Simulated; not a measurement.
# GdTaO4: the cost of one run

Program: an electronic-structure code. Level of theory: DFT PBE+U (U_eff = 6 eV on Gd 4f), scalar-relativistic, plane waves, PAW. These are calculated values, not measurements.

2 further runs of the same task are left out: 2 that didn't finish.

**1. The structure to begin with**

Symmetry: P2/c, No. 13, monoclinic system. The conventional cell has a = 5.203 Å, b = 5.589 Å, c = 5.394 Å, α = 90.00°, β = 96.71°, γ = 90.00°. Around Gd (site symmetry 2) lie 8 O at 2.33 to 2.60 Å. Around Ta (site symmetry 2) lie 6 O at 1.88 to 2.22 Å. Around O (site symmetry 1) lie 2 Ta at 2.00 to 2.22 Å and 2 Gd at 2.37 to 2.60 Å. O (site symmetry 1) has 1 Ta at 1.88 Å and 2 Gd at 2.33 to 2.42 Å as nearest neighbours.

Structure file:

```cif
data_structure
_symmetry_space_group_name_H-M 'P 1'
_symmetry_Int_Tables_number 1
_cell_length_a 5.2032
_cell_length_b 5.5885
_cell_length_c 5.3944
_cell_angle_alpha 90.000
_cell_angle_beta 83.292
_cell_angle_gamma 90.000
_cell_volume 155.79
loop_
_atom_site_label
_atom_site_type_symbol
_atom_site_fract_x
_atom_site_fract_y
_atom_site_fract_z
_atom_site_occupancy
Gd1 Gd 0.50000 0.23324 0.25000 1
Gd2 Gd 0.50000 0.76676 0.75000 1
Ta1 Ta 0.00000 0.68950 0.25000 1
Ta2 Ta 0.00000 0.31050 0.75000 1
O1 O 0.22767 0.56528 0.49530 1
O2 O 0.77233 0.56528 0.00470 1
O3 O 0.77233 0.43472 0.50470 1
O4 O 0.22767 0.43472 0.99530 1
O5 O 0.24746 0.90892 0.10537 1
O6 O 0.75254 0.90892 0.39463 1
O7 O 0.75254 0.09108 0.89463 1
O8 O 0.24746 0.09108 0.60537 1
```

An earlier run at PBE+U (U_eff = 6 eV on Gd 4f) left this cell at 12.982 Å³/atom and 0.00 GPa (4×4×4 mesh).

The changes: atom 2 (Gd) moved 0.12 Å along y; strain e5 = +0.02, atoms carried along; all atoms moved at random (σ = 0.15 Å), cell strained at random (1 %).

**2. Atom 2 (Gd) moved 0.12 Å along y**

Contents of input.yaml:

```yaml
crystal:
  lattice:
    - [5.1677178871, 0.0, 0.6068626056]
    - [0.0, 5.5885343532, 0.0]
    - [0.0009465982, 0.0, 5.3944482049]
  atoms:
    - { symbol: Gd, position: [0.5, 0.2332385312, 0.25], spin: 7.56 }
    - { symbol: Gd, position: [0.5, 0.7882340039, 0.75], spin: 7.56 }
    - { symbol: Ta, position: [0.0, 0.6894956956, 0.25] }
    - { symbol: Ta, position: [0.0, 0.3105043044, 0.75] }
    - { symbol: O, position: [0.2276689484, 0.565275207, 0.4953028738] }
    - { symbol: O, position: [0.7723310516, 0.565275207, 0.0046971262] }
    - { symbol: O, position: [0.7723310516, 0.434724793, 0.5046971262] }
    - { symbol: O, position: [0.2276689484, 0.434724793, 0.9953028738] }
    - { symbol: O, position: [0.2474566134, 0.9089246979, 0.1053696076] }
    - { symbol: O, position: [0.7525433866, 0.9089246979, 0.3946303924] }
    - { symbol: O, position: [0.7525433866, 0.0910753021, 0.8946303924] }
    - { symbol: O, position: [0.2474566134, 0.0910753021, 0.6053696076] }
basis:
  ecutwfc: 420
  ecutrho_ratio: 4
kpoints:
  mp_grid: { grid: [4, 4, 4] }
hamiltonian:
  xc: pbe
  hubbard: { sites: [{ species: Gd, l: f, u_eff: 6.0 }] }
scf:
  occupations: { method: gaussian, width: 0.05 }
  lower_state_search: "off"
output:
  forces: true
  stress: true
  eigenvalues: true
  populations: true
  hubbard: { sites: [{ species: Gd, l: f }] }
  write_density: true
  write_potential: true
  elf: true
  volumetric_format: npy
magnetization:
  spin_polarized: true
checkpoint:
  read: start.run
  write: ck
  compress: false
  write_wavefunctions: false
  write_every: 100000
```

start.run holds the converged state of the cell before the atoms were moved.

Run with:

```console
dft run input.yaml --threads 4 --pin off --max-ram 8192MiB --backend cpu --events-out ev --progress --plain --runs-dir out
```

What time and memory should one allow on 4 threads of Arm Neoverse V2, shared host?

About 33 s, with a peak of 0.99 GiB.
